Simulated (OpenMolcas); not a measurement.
# Tm²⁺ with 8 ligands (fluoride): CASSCF and CASPT2 levels and susceptibility

Which state of Tm²⁺ lies lowest among these ligands, how large is the field, and what χT follows?

The numbers are computed with OpenMolcas 26.06 (state-averaged CASSCF and CASPT2, spin-orbit coupling by RASSI with atomic mean-field integrals), except any that are marked as measured or tabulated.

## Step 1: What is computed

| Item | Value |
| --- | --- |
| Species | Tm²⁺ (thulium, Z = 69, 67 electrons) |
| Basis | ANO-RCC-VDZP [7s6p4d2f1g], 180 functions with the ligands |
| Scalar Hamiltonian | DKH2, point nucleus |
| Inactive shells | 1s 2s 2p 3s 3p 3d 4s 4p 4d 5s 5p of the metal, and all ligand shells |
| Active space | 13 electrons in 7 orbitals (4f) |
| Some configurations of this space | 4f13 |
| Orbitals | optimised for the highest spin of each parity, averaged over all roots |

Outer shells as boxes (Hund's rule):

4f13
```
4f [↑↓][↑↓][↑↓][↑↓][↑↓][↑↓][↑ ]
```

Tm²⁺ is taken with 8 ligands (fluoride) in cube coordination (Oh) at 2.56 Å. A charge of +0.75 e stands 2.4 Å behind each ligand. Ligand basis ANO-RCC-VDZP. The distances are assumed, not relaxed.

```xyz
9

Tm    0.0000    0.0000    0.0000
F     1.4780    1.4780    1.4780
F     1.4780    1.4780   -1.4780
F     1.4780   -1.4780    1.4780
F     1.4780   -1.4780   -1.4780
F    -1.4780    1.4780    1.4780
F    -1.4780    1.4780   -1.4780
F    -1.4780   -1.4780    1.4780
F    -1.4780   -1.4780   -1.4780
```

The work runs as a chain of OpenMolcas steps in one folder; each step below is one input file. Labels, J, g values, rates, χT and fits are worked out afterwards by a script from the matrices that RASSI stores. The input lists half of the charges; inversion (Group=XYZ) makes the rest.

## Step 2: Basis and integrals

Contents of a.inp:

```
&GATEWAY
Coord
9

Tm 0.0 0.0 0.0
F 1.478017 1.478017 1.478017
F 1.478017 1.478017 -1.478017
F 1.478017 -1.478017 1.478017
F 1.478017 -1.478017 -1.478017
F -1.478017 1.478017 1.478017
F -1.478017 1.478017 -1.478017
F -1.478017 -1.478017 1.478017
F -1.478017 -1.478017 -1.478017
Basis=Tm.ANO-RCC-VDZP,F.ANO-RCC-VDZP
Group=XYZ
NoMove
AngMom=0.0 0.0 0.0
AMFI
RICD
XField
4 Angstrom 0
2.863658 2.863658 2.863658 0.750000
2.863658 2.863658 -2.863658 0.750000
2.863658 -2.863658 2.863658 0.750000
2.863658 -2.863658 -2.863658 0.750000
&SEWARD
```

Run with:

```bash
$ OMP_NUM_THREADS=1 MOLCAS_MEM=2457 MOLCAS_PROJECT=a pymolcas a.inp > a.log
```

The log of the run:

```text
Basis set label: TM.ANO-RCC...7S6P4D2F1G.

      Electronic valence basis set:
      ------------------
      Associated Effective Charge  69.000000 au
      Associated Actual Charge     69.000000 au
      Nuclear Model: Point charge

      Shell  nPrim  nBasis  Cartesian Spherical Contaminant
         s      25       7        X
         p      22       6        X
         d      15       4                 X
         f      11       2                 X
         g       4       1                 X
                  Relativistic Douglas-Kroll-Hess integrals:
                    - DKH order of Hamiltonian: 2
                    - DKH order of Properties : 0
                  Atomic mean-field integrals
```

## Step 3: CASSCF: doublets of odd parity, 7 roots

Contents of a.inp:

```
&RASSCF
FileOrb=start.orb
Symmetry=2
Spin=2
nActEl=13 0 0
Inactive=35 32
Ras2=0 7
CIRoot=7 7 1
SDav=7
CIMx=300
Iter=150 100
PrWF=0.3
OrbListing=Nothing
MaxOrb=0
LevShft=1.0
>>> COPY $Project.JobIph JOB001
```

start.orb holds start orbitals that the driver prepared beforehand, or those of the step before.

The log of the run:

```text
Wave function specifications:
      -----------------------------

      Number of closed shell electrons         134
      Number of electrons in active shells      13
      Max number of holes in RAS1 space          0
      Max nr of electrons in RAS3 space          0
      Number of inactive orbitals               67
      Number of active orbitals                  7
      Number of secondary orbitals             106
      Spin quantum number                      0.5
      State symmetry                             2
Orbital specifications:
      -----------------------

      Symmetry species                           1   2
                                                ag  au
      Frozen orbitals                            0   0
      Inactive orbitals                         35  32
      Active orbitals                            0   7
      RAS1 orbitals                              0   0
      RAS2 orbitals                              0   7
      RAS3 orbitals                              0   0
      Secondary orbitals                        57  49
      Deleted orbitals                           0   0
      Number of basis functions                 92  88
      Number of CSFs                             7
      Number of root(s) required                 7
      Iter CI   SX   CI       RASSCF       Energy    max ROT     max BLB   max BLB  Level Ln srch  Step   QN
          iter iter root      energy       change     param      element    value   shift minimum  type update
 Nr of preliminary CI iterations:   1
      Total energies have been shifted. Add               -14000.00 au
        1   1   10    0  -352.55557413    0.00E+00  -6.49E-02   22  65 2 -3.84E-01*  0.86   0.00    SX    NO
        2   1   11    0  -353.50777103   -9.52E-01* -1.97E-02   34  41 2  8.71E-02*  0.84   0.00    SX    NO
        3   1   11    0  -353.57314597   -6.54E-02*  1.13E-02   38  45 2 -8.34E-02*  0.68   0.00    SX    NO
        4   1   11    0  -353.58215298   -9.01E-03* -1.14E-02   34  41 2  8.86E-02*  0.80   0.00    SX    NO
        5   1   11    0  -353.58502279   -2.87E-03*  1.10E-02   36  43 2 -8.69E-02*  0.68   0.57    SX   YES
        6   1   10    0  -353.58691565   -1.89E-03*  9.83E-03   34  41 2  8.06E-02*  0.79   0.55    SX   YES
        7   1   11    0  -353.58830113   -1.39E-03*  8.95E-03   34  41 2 -7.02E-02*  0.69   0.55    SX   YES
        8   1   10    0  -353.58887672   -5.76E-04*  8.29E-03   34  41 2  6.70E-02*  0.78   0.53    SX   YES
        9   1   11    0  -353.58947563   -5.99E-04*  7.73E-03   34  41 2 -6.02E-02*  0.70   0.53    SX   YES
       10   1   10    0  -353.58971110   -2.35E-04* -7.28E-03   34  41 2  5.82E-02*  0.78   0.51    SX   YES
        ...
       43   1    9    0  -353.59176175   -3.66E-04*  6.89E-04   34  41 2 -1.05E-02*  0.73   0.72    QN   YES
       44   1    6    0  -353.59182945   -6.77E-05*  5.79E-06   36  43 2  7.67E-05   0.74   0.99    QN   YES
       45   1    5    0  -353.59182938    7.06E-08*  3.99E-06   36  49 2  5.68E-06   0.74   0.02    LS   YES
       46   1    6    0  -353.59182938    8.29E-10   3.58E-06   36  43 2  5.35E-05   0.74   0.37    QN   YES
      Convergence after 46 iterations
       47   1    6    0  -353.59182938    1.40E-10   3.58E-06   36  43 2  1.48E-05   0.74   0.37    QN   YES
      Natural orbitals and occupation numbers for root  1
      sym 2:   2.000000   1.000000   2.000000   2.000000   2.000000   2.000000   2.000000
      Natural orbitals and occupation numbers for root  2
      sym 2:   2.000000   2.000000   2.000000   2.000000   1.000000   2.000000   2.000000
      Natural orbitals and occupation numbers for root  3
      sym 2:   2.000000   2.000000   1.000000   2.000000   2.000000   2.000000   2.000000
::    RASSCF root number  1 Total energy: -14353.59311501
::    RASSCF root number  2 Total energy: -14353.59169099
::    RASSCF root number  3 Total energy: -14353.59169099
::    RASSCF root number  4 Total energy: -14353.59169099
::    RASSCF root number  5 Total energy: -14353.59153922
::    RASSCF root number  6 Total energy: -14353.59153922
::    RASSCF root number  7 Total energy: -14353.59153922
```

## Step 4: RASSI: spin-orbit coupling between the states

Contents of a.inp:

```
&RASSI
NrOfJobIphs=1 7
1 2 3 4 5 6 7
IphNames
JOB001
EJob
SpinOrbit
DIPRint=1.0
SOCoupling=1000.0
Subsets=2
Property=9
'ANGMOM' 1 'ANGMOM' 2 'ANGMOM' 3 'MLTPL  1' 1 'MLTPL  1' 2 'MLTPL  1' 3
'AMFI' 1 'AMFI' 2 'AMFI' 3
SOProperty=3
'ANGMOM' 1 'ANGMOM' 2 'ANGMOM' 3
```

The log of the run:

```text
SPIN-FREE ENERGIES:
  (Shifted by EMIN (a.u.) =     -14353.5931150104)

 SF State       Relative EMIN(au)   Rel lowest level(eV)    D:o, cm**(-1)

     1             0.0000000000        0.0000000000              0.0000
     2             0.0014240192        0.0387495376            312.5361
     3             0.0014240192        0.0387495376            312.5361
     4             0.0014240192        0.0387495376            312.5361
     5             0.0015757944        0.0428795491            345.8469
     6             0.0015757944        0.0428795491            345.8469
     7             0.0015757944        0.0428795491            345.8469
     Dipole printing threshold changed to   1.00000000E+00
Eigenvalues of complex Hamiltonian:
   -----------------------------------
  (Shifted by EMIN (a.u.) =     -14353.5931150104)

 SO State       Relative EMIN(au)   Rel lowest level(eV)    D:o, cm**(-1)

     1            -0.0166661614        0.0000000000              0.0000
     2            -0.0166661614        0.0000000000              0.0000
     3            -0.0157498815        0.0249332459            201.1002
     4            -0.0157498815        0.0249332459            201.1002
     5            -0.0157498813        0.0249332509            201.1002
     6            -0.0157498813        0.0249332509            201.1002
     7            -0.0156430466        0.0278403700            224.5477
     8            -0.0156430466        0.0278403700            224.5477
     9             0.0238329533        1.1020370521           8888.5283
    10             0.0238329533        1.1020370521           8888.5283
    11             0.0244877291        1.1198544081           9032.2349
    12             0.0244877291        1.1198544081           9032.2349
    13             0.0244877293        1.1198544132           9032.2350
    14             0.0244877293        1.1198544132           9032.2350
Weights of the five most important spin-orbit-free states for each spin-orbit state.

 SO State  Total energy (au)           Spin-free states, spin, and weights
 -------------------------------------------------------------------------------------------------------
    1        -0.016666       1 0.5  0.5885    2 0.5  0.1372    4 0.5  0.1372    3 0.5  0.1372    6 0.5  0.0000
    2        -0.016666       1 0.5  0.5885    2 0.5  0.1372    4 0.5  0.1372    3 0.5  0.1372    6 0.5  0.0000
    3        -0.015750       3 0.5  0.3039    7 0.5  0.2298    2 0.5  0.2050    4 0.5  0.1356    5 0.5  0.0648
    4        -0.015750       3 0.5  0.3039    7 0.5  0.2298    2 0.5  0.2051    4 0.5  0.1356    5 0.5  0.0648
    5        -0.015750       4 0.5  0.2942    2 0.5  0.2246    6 0.5  0.1761    5 0.5  0.1721    3 0.5  0.1257
    6        -0.015750       4 0.5  0.2940    2 0.5  0.2247    6 0.5  0.1761    5 0.5  0.1721    3 0.5  0.1258
    7        -0.015643       7 0.5  0.3333    6 0.5  0.3333    5 0.5  0.3333    3 0.5  0.0000    2 0.5  0.0000
    8        -0.015643       7 0.5  0.3333    6 0.5  0.3333    5 0.5  0.3333    3 0.5  0.0000    2 0.5  0.0000
    9         0.023833       1 0.5  0.4115    3 0.5  0.1962    2 0.5  0.1962    4 0.5  0.1962    6 0.5  0.0000
   10         0.023833       1 0.5  0.4115    3 0.5  0.1962    2 0.5  0.1962    4 0.5  0.1962    6 0.5  0.0000
   11         0.024488       6 0.5  0.3203    5 0.5  0.3115    4 0.5  0.1624    2 0.5  0.1243    3 0.5  0.0687
   12         0.024488       6 0.5  0.3202    5 0.5  0.3115    4 0.5  0.1626    2 0.5  0.1242    3 0.5  0.0686
```

These steps: 59 s of run time, 1 thread of Arm Neoverse V1, shared host.

States without spin-orbit coupling:

| state | degeneracy | E (cm-1) |
| --- | --- | --- |
| 2A2 | 1 | 0 |
| 2T2 | 3 | 313 |
| 2T1 | 3 | 346 |

With spin-orbit coupling:

```tsv
E (cm-1)	Degeneracy	Label	2S+1	g
0.0	2	Γ7	2	3.45 3.45 3.45
201.1	4	Γ8	2	
224.5	2	Γ6	2	2.67 2.67 2.67
8889	2	Γ7	2	1.45 1.45 1.45
9032	4	Γ8	2
```

Principal g values are given for doublets only; a zero marks a field direction without first-order Zeeman splitting.

Powder χT (cm³ K/mol): 1.13 at 2 K, 1.17 at 5 K, 1.22 at 10 K, 1.32 at 20 K, 1.62 at 50 K, 2.06 at 100 K, 2.30 at 150 K, 2.42 at 200 K, 2.47 at 250 K, 2.50 at 300 K.

The orbitals of the open shell are 100 to 100 % metal; the Mulliken charge of the metal is +1.96 e.

Stevens parameters of the J = 7/2 multiplet, 225 cm⁻¹ wide (cm⁻¹): B40 = 1.246e-01, B44 = 6.231e-01, B60 = 1.461e-03, B64 = -3.069e-02.

## Step 5: CASPT2: IPEA 0.25, imaginary shift 0.1 (closed shells correlated: 5s 5p of the metal, with ligand shells; the Frozen line counts the rest)

Contents of a.inp:

```
>>> COPY JOB001 $Project.JobIph
&CASPT2
Multistate=7 1 2 3 4 5 6 7
NoMult
Frozen=18 13
IPEA=0.25
Imaginary=0.1
MaxIter=60
WThr=0.0 0.3 0.05
PrWF=0.5
NoMix
```

The log of the run:

```text
Orbital specifications:
      -----------------------

      Symmetry species                           1   2
                                                ag  au
      Frozen orbitals                           18  13
      Inactive orbitals                         17  19
      Active orbitals                            0   7
      Secondary orbitals                        57  49
      Deleted orbitals                           0   0
      Number of basis functions                 92  88
Type of calculation                        SS-CASPT2
      Fock operator                              state-specific
      IPEA shift                                 0.25
      Real shift                                 0.00
      Imaginary shift                            0.10
      The input orbitals will be transformed to quasi-canonical
Reference energy:      -14353.5931150104
      E2 (Non-variational):      -2.7919986030
      Shift correction:          -0.0017769064
      E2 (Variational):          -2.7937755094
      Total energy:          -14356.3868905198
      Residual norm:              0.0000000719
      Reference weight:           0.61642
      Contributions to the CASPT2 correlation energy
      Active & Virtual Only:         -0.5650357632
      One Inactive Excited:          -0.3264083475
      Two Inactive Excited:          -1.9005544923
Reference energy:      -14353.5916909911
      E2 (Non-variational):      -2.7920369238
      Shift correction:          -0.0017794717
      E2 (Variational):          -2.7938163955
      Total energy:          -14356.3855073866
      Residual norm:              0.0000001146
      Reference weight:           0.61635
      Contributions to the CASPT2 correlation energy
      Active & Virtual Only:         -0.5649527935
      One Inactive Excited:          -0.3266336185
      Two Inactive Excited:          -1.9004505118
::    CASPT2 Root  1     Total energy: -14356.38689052
::    CASPT2 Root  2     Total energy: -14356.38550739
::    CASPT2 Root  3     Total energy: -14356.38539894
::    CASPT2 Root  4     Total energy: -14356.38548531
::    CASPT2 Root  5     Total energy: -14356.38512673
::    CASPT2 Root  6     Total energy: -14356.38509270
::    CASPT2 Root  7     Total energy: -14356.38522819
```

Time for this run: 59 s (1 thread of Arm Neoverse V1, shared host).

SS-CASPT2: lowest energy less the reference's lowest, -2.7938 hartree; reference weights 0.616.

Spin-free states, with their symmetry labels:

| state | degeneracy | E (cm-1) |
| --- | --- | --- |
| 2A2 | 1 | 0 |
| 2T2 | 3 | 313 |
| 2T1 | 3 | 382 |

With spin-orbit coupling:

```tsv
E (cm-1)	Degeneracy	Label	2S+1	g
0	2	Γ7	2	3.45 3.45 3.45
210	4	Γ8	2	
260	2	Γ6	2	2.67 2.67 2.67
8890	2	Γ7	2	1.45 1.45 1.45
9060	4	Γ8	2
```

Powder χT (cm³ K/mol): 1.13 at 2 K, 1.16 at 5 K, 1.21 at 10 K, 1.30 at 20 K, 1.59 at 50 K, 2.01 at 100 K, 2.26 at 150 K, 2.39 at 200 K, 2.46 at 250 K, 2.49 at 300 K.

## Step 6: The methods side by side

A. CASSCF
B. SS-CASPT2, IPEA 0.25, imaginary shift 0.1 (closed shells correlated: 5s 5p of the metal, with ligand shells; the Frozen line counts the rest)

| method | ground state | first state of that spin (cm-1) | first gap with spin-orbit (cm-1) | χT at 300 K |
| --- | --- | --- | --- | --- |
| A | 2A2 | 2T2 312.5 | 201.1 | 2.50 |
| B | 2A2 | 2T2 313.1 | 214.1 | 2.49 |

## Step 7: What came out

| quantity | value |
| --- | --- |
| method | SS-CASPT2, IPEA 0.25, imaginary shift 0.1 (closed shells correlated: 5s 5p of the metal, with ligand shells; the Frozen line counts the rest) |
| spin-free ground state | 2A2, 1-fold in its orbital part |
| first state of the same spin within the active space | 2T2 at 313 cm⁻¹ |
| lowest level | 2-fold Γ7, g = 3.45, 3.45, 3.45 |
| next level | 214.1 cm⁻¹ |
| χT at 300 K | 2.49 cm³ K/mol |
| effective moment at 300 K | 4.46 μB |

Cost by method:

| method | time of its own steps | time with the reference |
| --- | --- | --- |
| A. CASSCF | 59 s | 59 s |
| B. SS-CASPT2, IPEA 0.25, imaginary shift 0.1, +5s 5p | 59 s | 2 min |

Times are of one thread on a shared host.

What this shows: The spin-free ground state (2A2) is 1-fold and keeps the highest spin of the shell. CASPT2 does not keep the components of a term degenerate, and the means are used.
